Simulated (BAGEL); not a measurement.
# HF/6-31G(d) (density fitting with qzvpp-jkfit, spherical functions) run of C2H3BClF (SMILES B/C(F)=C\Cl)

What is the vertical singlet–triplet gap of C2H3BClF at HF/6-31G* (density fitting with qzvpp-jkfit, spherical functions)? 

Program for the calculation: BAGEL 1.2.2.

1 further run of the same task is left out (set aside as unsound or not needed).

### Step 1. The structure to begin with

C2H3BClF: 8 atoms, total charge 0, spin state singlet. As SMILES, `B/C(F)=C\Cl`. The coordinates come from a GFN2-xTB relaxation.

Bond lengths: B1–C2 1.540 Å, C2–F3 1.366 Å, C2–C4 1.346 Å, C4–Cl5 1.692 Å, B1–H6 1.165 Å, B1–H7 1.165 Å, C4–H8 1.083 Å. Angles: B1–C2–F3 117.5°, B1–C2–C4 129.7°, F3–C2–C4 112.8°, C2–C4–Cl5 124.0°, C2–B1–H6 118.9°, C2–B1–H7 119.2°, C2–C4–H8 121.3°, Cl5–C4–H8 114.7°, H6–B1–H7 121.8°.

### Step 2. The energy at HF/6-31G(d) (density fitting with qzvpp-jkfit, spherical functions)

Input file input.json:

```json
{ "bagel" : [

{
  "title" : "molecule",
  "basis" : "6-31gs.json",
  "df_basis" : "qzvpp-jkfit",
  "angstrom" : true,
  "geometry" : [
    { "atom" : "B", "xyz" : [    0.033020,    1.359770,   -0.083640 ] },
    { "atom" : "C", "xyz" : [    0.267800,   -0.084380,    0.395390 ] },
    { "atom" : "F", "xyz" : [    1.029460,   -0.261080,    1.514990 ] },
    { "atom" : "C", "xyz" : [   -0.169700,   -1.245090,   -0.126430 ] },
    { "atom" : "Cl", "xyz" : [   -1.135400,   -1.355620,   -1.511330 ] },
    { "atom" : "H", "xyz" : [    0.510690,    2.236830,    0.516170 ] },
    { "atom" : "H", "xyz" : [   -0.615970,    1.545930,   -1.032490 ] },
    { "atom" : "H", "xyz" : [    0.080090,   -2.196350,    0.327340 ] }
  ]
},
{
  "title" : "hf"
},
{
  "title" : "print",
  "file" : "orbitals.molden",
  "orbitals" : true
}

]}
```

The basis set 6-31G* is read from a file made from the Basis Set Exchange's data (not shown).

Started as:

```sh
$ BAGEL_NUM_THREADS=1 BAGEL input.json > input.out
```

Standard output:

```text
* using 1 threads per process

  ===============================================================
  ===============================================================

  *** Geometry ***

  { "atom" : "B", "xyz" : [      0.062399,      2.569593,     -0.158057 ] },
  { "atom" : "C", "xyz" : [      0.506069,     -0.159455,      0.747179 ] },
  { "atom" : "F", "xyz" : [      1.945397,     -0.493370,      2.862916 ] },
  { "atom" : "C", "xyz" : [     -0.320687,     -2.352879,     -0.238918 ] },
  { "atom" : "Cl", "xyz" : [     -2.145595,     -2.561751,     -2.856000 ] },
  { "atom" : "H", "xyz" : [      0.965064,      4.226996,      0.975420 ] },
  { "atom" : "H", "xyz" : [     -1.164015,      2.921384,     -1.951123 ] },
  { "atom" : "H", "xyz" : [      0.151348,     -4.150500,      0.618583 ] },

  Number of auxiliary basis functions:      484

  Since a DF basis is specified, we compute 2- and 3-index integrals:
    o Being stored without compression. Storage requirement is 0.025 GB

  Number of basis functions:       80
  Number of electrons      :       46

    * METHOD: MOLECULE                             0.22

  *** RHF ***

  === Nuclear Repulsion ===
   189.0280994043

      * DIIS with orbital gradients will be used.

  === RHF iteration (6-31gs.json) ===
      0       -660.90631340          0.01457558           0.07
      1       -660.99576089          0.00823141           0.07
      2       -661.02566096          0.00180745           0.07
      3       -661.02790573          0.00030409           0.07
      4       -661.02799050          0.00012573           0.07
      5       -661.02801000          0.00005703           0.07
      6       -661.02801310          0.00001580           0.07
      7       -661.02801342          0.00000732           0.07
      8       -661.02801347          0.00000240           0.07
      9       -661.02801348          0.00000134           0.07
     10       -661.02801348          0.00000037           0.07
     11       -661.02801348          0.00000016           0.07
     12       -661.02801348          0.00000006           0.07
     13       -661.02801348          0.00000002           0.07
     14       -661.02801348          0.00000001           0.07
    * SCF iteration converged.

    * Permanent dipole moment:
           (    0.119331,     0.137133,     0.159999) a.u.

    * METHOD: HF                                   1.23

    * METHOD: PRINT                                0.01

  ===============================================================
```

Wall time 1.6 s (1 thread of Arm Neoverse V2, shared host); peak memory 0.11 GiB.

### Step 3. The triplet, same level

Input file input.json:

```json
{ "bagel": [

{
  "title": "molecule",
  "basis": "6-31gs.json",
  "df_basis": "qzvpp-jkfit",
  "angstrom": true,
  "geometry": [
    { "atom": "B", "xyz": [    0.033020,    1.359770,   -0.083640 ] },
    { "atom": "C", "xyz": [    0.267800,   -0.084380,    0.395390 ] },
    { "atom": "F", "xyz": [    1.029460,   -0.261080,    1.514990 ] },
    { "atom": "C", "xyz": [   -0.169700,   -1.245090,   -0.126430 ] },
    { "atom": "Cl", "xyz": [   -1.135400,   -1.355620,   -1.511330 ] },
    { "atom": "H", "xyz": [    0.510690,    2.236830,    0.516170 ] },
    { "atom": "H", "xyz": [   -0.615970,    1.545930,   -1.032490 ] },
    { "atom": "H", "xyz": [    0.080090,   -2.196350,    0.327340 ] }
  ]
},
{
  "title": "uhf",
  "nopen": 2
},
{
  "title": "print",
  "file": "orbitals.molden",
  "orbitals": true
}

]}
```

The basis set 6-31G* is read from a file made from the Basis Set Exchange's data (not shown).

Started as:

```sh
$ BAGEL_NUM_THREADS=1 BAGEL input.json > input.out
```

Standard output:

```text
* using 1 threads per process

  ===============================================================
  ===============================================================

  *** Geometry ***

  { "atom" : "B", "xyz" : [      0.062399,      2.569593,     -0.158057 ] },
  { "atom" : "C", "xyz" : [      0.506069,     -0.159455,      0.747179 ] },
  { "atom" : "F", "xyz" : [      1.945397,     -0.493370,      2.862916 ] },
  { "atom" : "C", "xyz" : [     -0.320687,     -2.352879,     -0.238918 ] },
  { "atom" : "Cl", "xyz" : [     -2.145595,     -2.561751,     -2.856000 ] },
  { "atom" : "H", "xyz" : [      0.965064,      4.226996,      0.975420 ] },
  { "atom" : "H", "xyz" : [     -1.164015,      2.921384,     -1.951123 ] },
  { "atom" : "H", "xyz" : [      0.151348,     -4.150500,      0.618583 ] },

  Number of auxiliary basis functions:      484

  Since a DF basis is specified, we compute 2- and 3-index integrals:
    o Being stored without compression. Storage requirement is 0.025 GB

  Number of basis functions:       80
  Number of electrons      :       46

    * METHOD: MOLECULE                             0.21

  *** Open-shell HF ***

  === Nuclear Repulsion ===
   189.0280994043

      * DIIS with orbital gradients will be used.

  === UHF iteration (6-31gs.json) ===
      0       -660.78882078          0.02974567           0.13
      1       -660.89488655          0.01787974           0.13
      2       -660.92073054          0.01155155           0.12
      3       -660.93690911          0.00163177           0.13
      4       -660.93979942          0.00087719           0.13
      5       -660.94095238          0.00050163           0.12
      6       -660.94152298          0.00019400           0.12
      7       -660.94157698          0.00010483           0.12
      8       -660.94159684          0.00002279           0.13
      9       -660.94159787          0.00001125           0.13
     10       -660.94159807          0.00000550           0.13
     11       -660.94159814          0.00000183           0.13
     12       -660.94159814          0.00000071           0.13
     13       -660.94159815          0.00000033           0.13
     14       -660.94159815          0.00000020           0.13
     15       -660.94159815          0.00000009           0.13
     16       -660.94159815          0.00000005           0.13
     17       -660.94159815          0.00000002           0.12
     18       -660.94159815          0.00000001           0.12
    * SCF iteration converged.

    * S^2 (UHF) is 2.0180

    * Permanent dipole moment:
           (    0.070057,     0.658025,     0.038327) a.u.

    * METHOD: UHF                                  2.55

    * METHOD: PRINT                                0.01

  ===============================================================
```

Wall time 2.9 s (1 thread of Arm Neoverse V2, shared host); peak memory 0.11 GiB.

### Step 4. Results

At HF/6-31G* (density fitting with qzvpp-jkfit, spherical functions):

| quantity | value |
| --- | --- |
| singlet: total energy | -661.02801 Eh |
| singlet: dipole moment | 0.62 D |
| singlet: HOMO energy | -10.14 eV |
| singlet: LUMO energy | 1.24 eV |
| singlet: HOMO–LUMO gap | 11.38 eV |
| triplet: total energy | -660.94160 Eh |
| triplet: dipole moment | 1.68 D |
| triplet: ⟨S²⟩ | 2.018 |
| vertical energy of the triplet above the singlet | 2.351 eV |

At this shape the triplet lies 2.35 eV (227 kJ/mol) above the singlet.
